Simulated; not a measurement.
# H4C13 slab: levels of theory, part 2 of 3

Aim: for H4C13 slab, compare levels of theory; the runs are relaxing the atoms and phonons.

DFT PBE+D3(BJ), scalar-relativistic, plane waves, PAW, and further levels as typed in the inputs. Earlier steps stand in the parts before.

## Step 4: Relaxing the atoms: PBE

Against the reference cell of the series, 1 atom is moved.

input.yaml

```yaml
crystal:
  lattice:
    - [3.69, 2.1304224933, 0.0]
    - [-3.69, 2.1304224933, 0.0]
    - [0.0, 0.0, 21.35]
  atoms:
    - { symbol: C, position: [0.0, 0.0, 0.5784543326] }
    - { symbol: C, position: [0.3333333333, 0.3333333333, 0.5784543326] }
    - { symbol: C, position: [0.0, 0.0, 0.4215456674] }
    - { symbol: C, position: [0.3333333333, 0.0, 0.4215456674] }
    - { symbol: C, position: [0.3333333333, 0.6666666667, 0.5784543326] }
    - { symbol: C, position: [0.6666666667, 1.0, 0.5784543326] }
    - { symbol: C, position: [0.3333333333, 0.6666666667, 0.4215456674] }
    - { symbol: C, position: [0.6666666667, 0.6666666667, 0.4215456674] }
    - { symbol: C, position: [0.6666666667, 0.3333333333, 0.5784543326] }
    - { symbol: C, position: [1.0, 0.6666666667, 0.5784543326] }
    - { symbol: C, position: [0.6666666667, 0.3333333333, 0.4215456674] }
    - { symbol: C, position: [1.0, 0.3333333333, 0.4215456674] }
    - { symbol: C, position: [0.3588840196, 0.0120005508, 0.7414519906] }
    - { symbol: H, position: [0.3333333333, 0.0, 0.7913348946] }
    - { symbol: H, position: [0.4732203252, -0.1398869919, 0.7229508197] }
    - { symbol: H, position: [0.4732191386, 0.2797739837, 0.7229508197] }
    - { symbol: H, position: [0.0535593496, -0.1398893652, 0.7229508197] }
scf:
  occupations: { method: gaussian, width: 0.05 }
output:
  forces: true
hamiltonian:
  xc: pbe
kpoints:
  mp_grid: { grid: [6, 6, 1] }
efield:
  axis: 3
  dipole_correction: true
relax:
  f_tol: 0.004
  max_steps: 50
  constraints: [{ sites: [0, 1, 2, 3, 4, 5, 6, 7, 8, 9, 10, 11] }]
```

Run with:

```console
$ dft run input.yaml --threads 8 --pin off --max-ram 12288MiB --backend cpu --events-out ev --progress --plain --runs-dir out
```

Standard output:

```text
Warning: RAYON_NUM_THREADS=8 ignored (pool sized by the plan → 8); use --threads N
Engine: dft, aarch64-unknown-linux-gnu
Pseudopotentials: kind: paw
Pseudopotential: C, paw, valence charge 4, recommended cutoff 420 eV (normal), C.paw
Pseudopotential: H, paw, valence charge 1, recommended cutoff 420 eV (normal), H.paw
Functional definition: PBE
  parameter kappa = 0.804
  parameter beta = 0.06672455060314922
  exchange = pbe_x(kappa = kappa, mu = beta*pi^2/3)
  correlation = pbe_c(beta = beta)
Crystal: 17 atoms, lattice volume = 335.676 Å³
Basis set: ecut = 420 eV, 6545 PW (Γ), exchange–correlation on 60×60×288 points (8 copies of the dense FFT grid, shifted against one another)
Bands: 45, of which v1, the nominal top of the filled ones, is band 28 counted from 1 (27 counted from 0)
Symmetry: 1 space group operations
Space group: P1 (ITA 1), of the structure as read, at distance tolerance 6.9e-5 Å
k-points: 20 of 36 (time reversal used)
Non-local potential: C, projectors of the file, l = 0: 2, l = 1: 2, l = 2: 1
Non-local potential: H, projectors of the file, l = 0: 2, l = 1: 1
PAW form: soft (Blöchl's): semilocal exchange-correlation on the pseudo side does not see the compensation charge
PAW one-centre angular grid: C, 110 points (default); XC on 64 Gauss nodes
PAW one-centre angular grid: H, 110 points (default); XC on 64 Gauss nodes
Initial density: superposition of atomic densities (neutral atoms: chi_scale 0, normalization atom), corrected by the library's trained network
Initial wavefunctions: pseudopotential atomic-orbital guess
Functional: x = pbe(κ = 0.804, μ = 0.2195149727645171), c = pbe(β = 0.06672455060314922)
SCF iter   1: F=—  HF=-3326.661784 eV  |F-HF|=—  |Δ(HF+E_count)|=         —  Δρ=2.23e-3  dr2=4.00e-2  ethr=1.77e-3  p=0.029 e·Å  D=1.57e-2 V/Å  ΔV_dip=-0.33 eV  dr2_dipole=2.31e-4  V_vac-E_F(+/−)=4.13/4.45 eV  ⟨swp⟩=10.2  Hψ=5141  notcnv=0  defer=102
efield: sawtooth ramp at fractional position 0.0564 (placed from the atoms, in the widest stretch of the axis that holds none; the zero of the levels goes with the place), width 0.1000; the density the first Hamiltonian is built on has a dipole p = 0.029 e·Å; the dipole correction subtracts the counter field D = 1.57e-2 V/Å, which shifts the + side's vacuum level by -0.33 eV against the − side's; the planar-averaged density in the ramp window peaks in size at 1.1e-4 e/Å³
preconditioner: auto → LDOS  [metal: Δε(μ)=0.037 eV  Ē_g=14.830 eV  σ=0.050 eV  W_gap=0.40  n_scr=54 (ndim 8)  ℏωp=15.2 eV  f_vac=0.546  D(μ)=2.14/eV (n_scr^D=6)  β→1.0]
SCF iter   2: F=—  HF=-3326.663616 eV  |F-HF|=—  |Δ(HF+E_count)|=   1.83e-3  Δρ=1.82e-3  dr2=1.77e-2  ethr=7.15e-5  p=-0.013 e·Å  D=-7.11e-3 V/Å  ΔV_dip=0.15 eV  dr2_dipole=5.27e-7  V_vac-E_F(+/−)=4.38/4.23 eV  ⟨swp⟩=3.4  Hψ=1713  notcnv=0  defer=209
SCF iter   3: F=—  HF=-3326.659544 eV  |F-HF|=—  |Δ(HF+E_count)|=   4.07e-3  Δρ=8.75e-4  dr2=3.62e-3  ethr=3.16e-5  p=0.005 e·Å  D=2.69e-3 V/Å  ΔV_dip=-0.06 eV  dr2_dipole=4.03e-5  V_vac-E_F(+/−)=4.21/4.27 eV  ⟨swp⟩=2.7  Hψ=1347  notcnv=0  defer=205
SCF iter   4: F=—  HF=-3326.658749 eV  |F-HF|=—  |Δ(HF+E_count)|=   7.95e-4  Δρ=1.75e-4  dr2=1.93e-4  ethr=6.46e-6  p=0.004 e·Å  D=2.07e-3 V/Å  ΔV_dip=-0.04 eV  dr2_dipole=1.13e-6  V_vac-E_F(+/−)=4.22/4.26 eV  ⟨swp⟩=2.0  Hψ=1376  notcnv=0  defer=209
SCF iter   5: F=—  HF=-3326.658454 eV  |F-HF|=—  |Δ(HF+E_count)|=   2.95e-4  Δρ=4.15e-5  dr2=7.05e-6  ethr=3.45e-7  p=0.002 e·Å  D=1.21e-3 V/Å  ΔV_dip=-0.03 eV  dr2_dipole=1.03e-6  V_vac-E_F(+/−)=4.23/4.26 eV  ⟨swp⟩=2.0  Hψ=1136  notcnv=0  defer=209
SCF iter   6: F=-3326.658462 eV  HF=-3326.658460 eV  |F-HF|=1.46e-6  |Δ(HF+E_count)|=   6.57e-6  Δρ=1.07e-5  dr2=2.98e-7  ethr=7.14e-10  p=0.003 e·Å  D=1.41e-3 V/Å  ΔV_dip=-0.03 eV  dr2_dipole=4.74e-9  V_vac-E_F(+/−)=4.23/4.26 eV  ⟨swp⟩=4.0  Hψ=3450  notcnv=0
SCF 1 converged in 6 iterations: F = -3326.658462 eV  dr2 = 2.98e-7
relax step   1: F+E_penalty+E_count = -3326.65846175 eV  Δ(F+E_penalty+E_count) = +0.000e0 eV  max|allowed force component| = 3.118e0 eV/Å  Δτ_max = 0.0000 Å  (6 SCF iters, dr2 threshold 4.00e-7 eV, accepted)
[... from here on, the SCF cycles and remarks between the steps are left out ...]
relax step   2: F+E_penalty+E_count = -3326.85649024 eV  Δ(F+E_penalty+E_count) = -1.980e-1 eV  max|allowed force component| = 1.281e0 eV/Å  Δτ_max = 0.1949 Å  (6 SCF iters, dr2 threshold 1.00e-4 eV, accepted)
relax step   3: F+E_penalty+E_count = -3326.89077384 eV  Δ(F+E_penalty+E_count) = -3.428e-2 eV  max|allowed force component| = 3.087e-2 eV/Å  Δτ_max = 0.1156 Å  (5 SCF iters, dr2 threshold 1.00e-4 eV, accepted)
relax step   4: F+E_penalty+E_count = -3326.89077594 eV  Δ(F+E_penalty+E_count) = -2.092e-6 eV  max|allowed force component| = 3.376e-2 eV/Å  Δτ_max = 0.0000 Å  (4 SCF iters, accepted)
relax step   5: F+E_penalty+E_count = -3326.89412545 eV  Δ(F+E_penalty+E_count) = -3.350e-3 eV  max|allowed force component| = 4.801e-2 eV/Å  Δτ_max = 0.1026 Å  (7 SCF iters, dr2 threshold 7.12e-8 eV, accepted)
relax step   6: F+E_penalty+E_count = -3326.89692119 eV  Δ(F+E_penalty+E_count) = -2.796e-3 eV  max|allowed force component| = 8.171e-3 eV/Å  Δτ_max = 0.1745 Å  (6 SCF iters, dr2 threshold 2.30e-6 eV, accepted)
relax step   7: F+E_penalty+E_count = -3326.89692125 eV  Δ(F+E_penalty+E_count) = -6.579e-8 eV  max|allowed force component| = 8.172e-3 eV/Å  Δτ_max = 0.0000 Å  (4 SCF iters, accepted)
relax step   8: F+E_penalty+E_count = -3326.89758050 eV  Δ(F+E_penalty+E_count) = -6.592e-4 eV  max|allowed force component| = 6.210e-3 eV/Å  Δτ_max = 0.1060 Å  (7 SCF iters, accepted)
relax step   9: F+E_penalty+E_count = -3326.89819951 eV  Δ(F+E_penalty+E_count) = -6.190e-4 eV  max|allowed force component| = 3.928e-2 eV/Å  Δτ_max = 0.1480 Å  (7 SCF iters, accepted)
relax step  10: F+E_penalty+E_count = -3326.89838441 eV  Δ(F+E_penalty+E_count) = -1.849e-4 eV  max|allowed force component| = 2.216e-1 eV/Å  Δτ_max = 0.1912 Å  (6 SCF iters, dr2 threshold 8.91e-7 eV, accepted)
relax step  11: F+E_penalty+E_count = -3326.90130319 eV  Δ(F+E_penalty+E_count) = -2.919e-3 eV  max|allowed force component| = 2.189e-1 eV/Å  Δτ_max = 0.0948 Å  (6 SCF iters, dr2 threshold 4.91e-5 eV, accepted)
relax step  12: F+E_penalty+E_count = -3326.90710368 eV  Δ(F+E_penalty+E_count) = -5.800e-3 eV  max|allowed force component| = 7.867e-2 eV/Å  Δτ_max = 0.1207 Å  (6 SCF iters, dr2 threshold 4.67e-5 eV, accepted)
relax step  13: F+E_penalty+E_count = -3326.90927082 eV  Δ(F+E_penalty+E_count) = -2.167e-3 eV  max|allowed force component| = 4.081e-2 eV/Å  Δτ_max = 0.0770 Å  (6 SCF iters, dr2 threshold 7.99e-7 eV, accepted)
relax step  14: F+E_penalty+E_count = -3326.89703431 eV  Δ(F+E_penalty+E_count) = +1.224e-2 eV  max|allowed force component| = 4.586e-1 eV/Å  Δτ_max = 0.1964 Å  (7 SCF iters, dr2 threshold 2.15e-7 eV, rejected (line search))
relax step  15: F+E_penalty+E_count = -3326.91030572 eV  Δ(F+E_penalty+E_count) = -1.035e-3 eV  max|allowed force component| = 9.142e-3 eV/Å  Δτ_max = 0.0482 Å  (8 SCF iters, dr2 threshold 1.00e-7 eV, accepted)
relax step  16: F+E_penalty+E_count = -3326.91064983 eV  Δ(F+E_penalty+E_count) = -3.441e-4 eV  max|allowed force component| = 9.743e-2 eV/Å  Δτ_max = 0.0873 Å  (8 SCF iters, accepted)
relax step  17: F+E_penalty+E_count = -3326.91115591 eV  Δ(F+E_penalty+E_count) = -5.061e-4 eV  max|allowed force component| = 1.937e-2 eV/Å  Δτ_max = 0.0097 Å  (5 SCF iters, dr2 threshold 5.93e-7 eV, accepted)
relax step  18: F+E_penalty+E_count = -3326.91132764 eV  Δ(F+E_penalty+E_count) = -1.717e-4 eV  max|allowed force component| = 2.403e-3 eV/Å  Δτ_max = 0.0268 Å  (6 SCF iters, accepted)
relax step  19: F+E_penalty+E_count = -3326.90695037 eV  Δ(F+E_penalty+E_count) = +4.377e-3 eV  max|allowed force component| = 3.670e-1 eV/Å  Δτ_max = 0.1941 Å  (8 SCF iters, rejected (line search))
relax step  20: F+E_penalty+E_count = -3326.91161157 eV  Δ(F+E_penalty+E_count) = -2.839e-4 eV  max|allowed force component| = 5.638e-3 eV/Å  Δτ_max = 0.0503 Å  (8 SCF iters, accepted)
relax step  21: F+E_penalty+E_count = -3326.91191968 eV  Δ(F+E_penalty+E_count) = -3.081e-4 eV  max|allowed force component| = 3.164e-2 eV/Å  Δτ_max = 0.0583 Å  (7 SCF iters, accepted)
relax step  22: F+E_penalty+E_count = -3326.91122413 eV  Δ(F+E_penalty+E_count) = +6.955e-4 eV  max|allowed force component| = 1.744e-1 eV/Å  Δτ_max = 0.1035 Å  (6 SCF iters, dr2 threshold 1.00e-6 eV, rejected (line search))
relax step  23: F+E_penalty+E_count = -3326.91205049 eV  Δ(F+E_penalty+E_count) = -1.308e-4 eV  max|allowed force component| = 3.757e-2 eV/Å  Δτ_max = 0.0262 Å  (7 SCF iters, dr2 threshold 1.00e-7 eV, accepted)
relax step  24: F+E_penalty+E_count = -3326.91238622 eV  Δ(F+E_penalty+E_count) = -3.357e-4 eV  max|allowed force component| = 9.295e-3 eV/Å  Δτ_max = 0.0457 Å  (5 SCF iters, dr2 threshold 1.41e-6 eV, accepted)
relax step  25: F+E_penalty+E_count = -3326.91189440 eV  Δ(F+E_penalty+E_count) = +4.918e-4 eV  max|allowed force component| = 1.588e-1 eV/Å  Δτ_max = 0.1121 Å  (8 SCF iters, rejected (line search))
relax step  26: F+E_penalty+E_count = -3326.91232749 eV  Δ(F+E_penalty+E_count) = +5.873e-5 eV  max|allowed force component| = 3.050e-2 eV/Å  Δτ_max = 0.0246 Å  (7 SCF iters, rejected (line search))
relax step  27: F+E_penalty+E_count = -3326.91238685 eV  Δ(F+E_penalty+E_count) = -6.290e-7 eV  max|allowed force component| = 8.745e-3 eV/Å  Δτ_max = 0.0000 Å  (6 SCF iters, accepted)
relax step  28: F+E_penalty+E_count = -3326.91231898 eV  Δ(F+E_penalty+E_count) = +6.787e-5 eV  max|allowed force component| = 3.201e-2 eV/Å  Δτ_max = 0.0251 Å  (6 SCF iters, rejected (line search))
relax step  29: F+E_penalty+E_count = -3326.91247474 eV  Δ(F+E_penalty+E_count) = -8.789e-5 eV  max|allowed force component| = 2.536e-3 eV/Å  Δτ_max = 0.0123 Å  (5 SCF iters, accepted)
relax step  30: F+E_penalty+E_count = -3326.91268482 eV  Δ(F+E_penalty+E_count) = -2.101e-4 eV  max|allowed force component| = 4.699e-2 eV/Å  Δτ_max = 0.0550 Å  (7 SCF iters, accepted)
relax step  31: F+E_penalty+E_count = -3326.91286995 eV  Δ(F+E_penalty+E_count) = -1.851e-4 eV  max|allowed force component| = 5.173e-2 eV/Å  Δτ_max = 0.0338 Å  (6 SCF iters, dr2 threshold 1.86e-7 eV, accepted)
relax step  32: F+E_penalty+E_count = -3326.91307377 eV  Δ(F+E_penalty+E_count) = -2.038e-4 eV  max|allowed force component| = 4.623e-2 eV/Å  Δτ_max = 0.0396 Å  (4 SCF iters, dr2 threshold 2.68e-6 eV, accepted)
relax step  33: F+E_penalty+E_count = -3326.91320430 eV  Δ(F+E_penalty+E_count) = -1.305e-4 eV  max|allowed force component| = 5.202e-2 eV/Å  Δτ_max = 0.0486 Å  (5 SCF iters, dr2 threshold 1.71e-6 eV, accepted)
relax step  34: F+E_penalty+E_count = -3326.91332131 eV  Δ(F+E_penalty+E_count) = -1.170e-4 eV  max|allowed force component| = 3.855e-2 eV/Å  Δτ_max = 0.0182 Å  (4 SCF iters, dr2 threshold 2.16e-6 eV, accepted)
relax step  35: F+E_penalty+E_count = -3326.91348881 eV  Δ(F+E_penalty+E_count) = -1.675e-4 eV  max|allowed force component| = 1.139e-2 eV/Å  Δτ_max = 0.0387 Å  (5 SCF iters, dr2 threshold 8.16e-7 eV, accepted)
relax step  36: F+E_penalty+E_count = -3326.91354114 eV  Δ(F+E_penalty+E_count) = -5.234e-5 eV  max|allowed force component| = 1.173e-2 eV/Å  Δτ_max = 0.0273 Å  (7 SCF iters, accepted)
relax step  37: F+E_penalty+E_count = -3326.91356465 eV  Δ(F+E_penalty+E_count) = -2.351e-5 eV  max|allowed force component| = 3.296e-2 eV/Å  Δτ_max = 0.0452 Å  (7 SCF iters, accepted)
relax step  38: F+E_penalty+E_count = -3326.91359687 eV  Δ(F+E_penalty+E_count) = -3.222e-5 eV  max|allowed force component| = 1.177e-2 eV/Å  Δτ_max = 0.0337 Å  (5 SCF iters, dr2 threshold 1.09e-6 eV, accepted)
relax step  39: F+E_penalty+E_count = -3326.91360612 eV  Δ(F+E_penalty+E_count) = -9.245e-6 eV  max|allowed force component| = 7.593e-3 eV/Å  Δτ_max = 0.0125 Å  (6 SCF iters, accepted)
relax step  40: F+E_penalty+E_count = -3326.91360884 eV  Δ(F+E_penalty+E_count) = -2.723e-6 eV  max|allowed force component| = 1.114e-3 eV/Å  Δτ_max = 0.0048 Å  (5 SCF iters, accepted)
relax step  41: F+E_penalty+E_count = -3326.91360985 eV  Δ(F+E_penalty+E_count) = -1.007e-6 eV  max|allowed force component| = 1.292e-3 eV/Å  Δτ_max = 0.0042 Å  (5 SCF iters, accepted)
SCF converged after 5 iterations
Free energy (F): -3326.913610 eV
Harris-Foulkes:  -3326.913610 eV  (|F-HF|=6.09e-10)
Internal energy: -3326.910476 eV  (E = F + TS)
E sigma→0 (E₀):  -3326.912043 eV
Entropy (-TS):   -0.003134 eV (-0.184 meV/atom)
Fermi energy:    -0.242411 eV
Dipole field:    D = -0.000987 V/Å  (p = -0.001831 e·Å, saw-weighted, corrected)
Work function:   Φ+ = 4.2791 eV   Φ− = 4.2580 eV
Levels:          The Fermi level and band energies are counted from a zero that moves with the ramp; work functions are not
--- Per-component energies (eV) ---
  E_band       = -509.633018
  E_kinetic    = 1239.379965
  E_local      = -25035.704184  (includes V_loc(G=0)·N_el)
  E_nonlocal   = 362.146239
  E_hartree    = 11918.025623
  E_xc         = -660.647380
  E_vxc        = -819.671886  (∫ρ·V_xc dr)
  E_paw        = -1294.139763  (= ΣΔE_a)
  E_vpaw       = -91.749595  (= ΣTr[D̂ρ^β])
  E_aug_tail   = -0.005431  (compensation charges beyond the density's cutoff)
  E_efield     = 0.000001  (sawtooth field / dipole correction)
  E_vefield    = -0.078632  (∫n·V_field dr)
  E_ewald      = 10144.034454
  E_smearing   = -0.003134  (= −TS)
  E_closure    = -0.000000  (closes the sum)
  Σ components = -3326.913610   (vs F -3326.913610, Δ=0.00e0)
--- Forces (eV/Å), atoms counted from 1 ---
  atom   1  C      0.00149079     0.00045263     0.03319635
  atom   2  C     -0.00139635    -0.00197979     0.06630756
  atom   3  C      0.00001853     0.00001666    -0.03345380
  atom   4  C     -0.00000020    -0.00015618    -0.06649131
  atom   5  C     -0.00149318     0.00044926     0.03317633
  atom   6  C      0.00138568    -0.00198360     0.06628302
  atom   7  C     -0.00001849     0.00001551    -0.03345377
  atom   8  C     -0.00013050     0.00007083    -0.06641606
  atom   9  C      0.00000995    -0.00109378     0.03421192
  atom  10  C      0.00001210     0.00455808     0.06655679
  atom  11  C      0.00000002    -0.00001559    -0.03353491
  atom  12  C      0.00013079     0.00007159    -0.06641594
  atom  13  C      0.00129225     0.00075219    -0.00047708
  atom  14  H      0.00007239    -0.00041862    -0.00049276
  atom  15  H     -0.00072731     0.00047722    -0.00004198
  atom  16  H      0.00008625    -0.00058102     0.00099220
  atom  17  H     -0.00073240    -0.00060850     0.00002913
  max |Σ_I F_I| component: 2.69e-5 eV/Å
--- Relaxed structure (41 steps of the walk, 35 accepted, 0 SCFs on fresh bases) ---
  F+E_penalty+E_count = -3326.91360985 eV   max|allowed force component| = 1.292e-3 eV/Å
  atoms:
    - { symbol: C, position: [0.0, 0.0, 0.5784543326] }
    - { symbol: C, position: [0.33333333330000003, 0.33333333330000003, 0.5784543326] }
    - { symbol: C, position: [0.0, 0.0, 0.4215456674] }
    - { symbol: C, position: [0.33333333330000003, 0.0, 0.4215456674] }
    - { symbol: C, position: [0.33333333330000003, 0.6666666667, 0.5784543326] }
    - { symbol: C, position: [0.6666666667, 1.0, 0.5784543326] }
    - { symbol: C, position: [0.33333333330000003, 0.6666666667, 0.4215456674] }
    - { symbol: C, position: [0.6666666667, 0.6666666667, 0.4215456674] }
    - { symbol: C, position: [0.6666666667, 0.33333333330000003, 0.5784543326] }
    - { symbol: C, position: [1.0, 0.6666666667, 0.5784543326] }
    - { symbol: C, position: [0.6666666667, 0.33333333330000003, 0.4215456674] }
    - { symbol: C, position: [1.0000000000000002, 0.3333333333, 0.4215456674] }
    - { symbol: C, position: [0.3219478961379151, -0.013093712912288974, 0.778736085880733] }
    - { symbol: H, position: [0.48260827000193407, 0.1475190300697714, 0.8188016135498117] }
    - { symbol: H, position: [0.29487991362159327, -0.2824894996517422, 0.7804263323052041] }
    - { symbol: H, position: [0.4578818291888299, 0.12308137208052272, 0.7351889622798835] }
    - { symbol: H, position: [0.05244353868196132, -0.040473115889907665, 0.78047890295607] }
```

Run time: 75 s. Hardware: 8 threads of Arm Neoverse V1, shared host; peak memory 0.94 GiB.

Relaxation path:

| step | energy from step 1 (eV/cell) | largest force component (eV/Å) |
| --- | --- | --- |
| 1 | 0.0000 | 3.1183 |
| 2 | -0.1980 | 1.2806 |
| 3 | -0.2323 | 0.0309 |
| 4 | -0.2323 | 0.0338 |
| 5 | -0.2357 | 0.0480 |
| 6 | -0.2385 | 0.0082 |
| 7 | -0.2385 | 0.0082 |
| 8 | -0.2391 | 0.0062 |
| 9 | -0.2397 | 0.0393 |
| 10 | -0.2399 | 0.2216 |
| 11 | -0.2428 | 0.2189 |
| 12 | -0.2486 | 0.0787 |
| 13 | -0.2508 | 0.0408 |
| 14 | -0.2386 | 0.4586 |
| 15 | -0.2518 | 0.0091 |
| 16 | -0.2522 | 0.0974 |
| 17 | -0.2527 | 0.0194 |
| 18 | -0.2529 | 0.0024 |
| 19 | -0.2485 | 0.3670 |
| 20 | -0.2532 | 0.0056 |
| 21 | -0.2535 | 0.0316 |
| 22 | -0.2528 | 0.1744 |
| 23 | -0.2536 | 0.0376 |
| 24 | -0.2539 | 0.0093 |
| 25 | -0.2534 | 0.1588 |
| 26 | -0.2539 | 0.0305 |
| 27 | -0.2539 | 0.0087 |
| 28 | -0.2539 | 0.0320 |
| 29 | -0.2540 | 0.0025 |
| 30 | -0.2542 | 0.0470 |
| 31 | -0.2544 | 0.0517 |
| 32 | -0.2546 | 0.0462 |
| 33 | -0.2547 | 0.0520 |
| 34 | -0.2549 | 0.0386 |
| 35 | -0.2550 | 0.0114 |
| 36 | -0.2551 | 0.0117 |
| 37 | -0.2551 | 0.0330 |
| 38 | -0.2551 | 0.0118 |
| 39 | -0.2551 | 0.0076 |
| 40 | -0.2551 | 0.0011 |
| 41 | -0.2551 | 0.0013 |

Step 1 is the start. Steps 14, 19, 22, 25, 26, 28 were tried and not accepted.

(Part 2 of 3 ends here.)
